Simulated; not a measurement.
# C2H6O2Si, SMILES O=CC[SiH2]O: energies of removing a hydrogen

With the program through its Python package.

`c2h6o2si.xyz`
```text
11

O    -0.29700    1.81730   -0.74180
C    -0.70270    1.40610    0.32980
C    -0.43170    0.02190    0.80930
Si    0.43480   -1.12200   -0.41050
O     1.68460   -0.49370   -1.19470
H    -1.25580    2.06080    1.04020
H     0.28650    0.13170    1.69550
H    -1.30420   -0.38510    1.17780
H    -0.63280   -1.48500   -1.39550
H     0.77720   -2.37860    0.30140
H     1.50670    0.36950   -1.59090
```

The cells in order, each with its output:

In [1]:
```python
import dft
```

In [2]:
```python
BASIS = 'cc-pVDZ'
XC = 'B3LYP'
DISPERSION = 'd4'
```

In [3]:
```python
def energy(molecule, charge=0, unpaired=0):
    calc = (
        molecule.calculation()
        .basis(gaussian=BASIS)
        .functional(XC, dispersion=DISPERSION)
    )
    if charge:
        calc = calc.charge(charge)
    if unpaired:
        calc = calc.spin('collinear', total=unpaired)
    report = calc.run(threads=1, backend='cpu').report
    if report['published_state_doubts']:
        print('  doubts:', report['published_state_doubts'])
    return report['free_energy_ev']
```

In [4]:
```python
def without(molecule, index):
    rest = dft.Crystal.molecule()
    for i, site in enumerate(molecule.cartesian_sites):
        if i != index:
            rest = rest.atom(site.symbol, site.position_ang)
    return rest
```

In [5]:
```python
molecule = dft.Crystal.molecule_from_extxyz('c2h6o2si.xyz')
```

In [6]:
```python
whole = energy(molecule, 0)
hydrogen = energy(dft.Crystal.molecule().atom('H', (0, 0, 0)), 0, 1)
print(f'E(molecule) = {whole:.5f} eV, E(H) = {hydrogen:.5f} eV')
for index in [5, 7, 9]:
    radical = energy(without(molecule, index), 0, 1)
    print(f'H{index}: homolysis {96.485332 * (radical + hydrogen - whole):.1f} kJ/mol')
    anion = energy(without(molecule, index), -1)
    print(f'H{index}: loss of a proton {96.485332 * (anion - whole):.1f} kJ/mol')
```
```text
E(molecule) = -14144.99684 eV, E(H) = -13.63992 eV
H5: homolysis 394.4 kJ/mol
H5: loss of a proton 1726.7 kJ/mol
H7: homolysis 446.3 kJ/mol
H7: loss of a proton 1602.4 kJ/mol
H9: homolysis 402.0 kJ/mol
H9: loss of a proton 1698.2 kJ/mol
```

Notes:
- Total energies depend on the basis set; only differences at equal settings carry meaning.
- The geometry is a force-field or estimated start, not a minimum of this method, and the basis set is short of its limit. All parts are taken at fixed geometry, without zero-point energy.
- b3lyp holds the VWN-RPA fit, as in Gaussian; the form of ORCA and Turbomole is b3lyp5.
- Anions want diffuse functions, which this basis lacks.
- The whole script took 45 s on 1 thread of Intel(R) Xeon(R) Platinum 8259CL CPU @ 2.50GHz (Skylake/Cascade Lake), with other jobs on the host, peak memory 0.33 GiB.
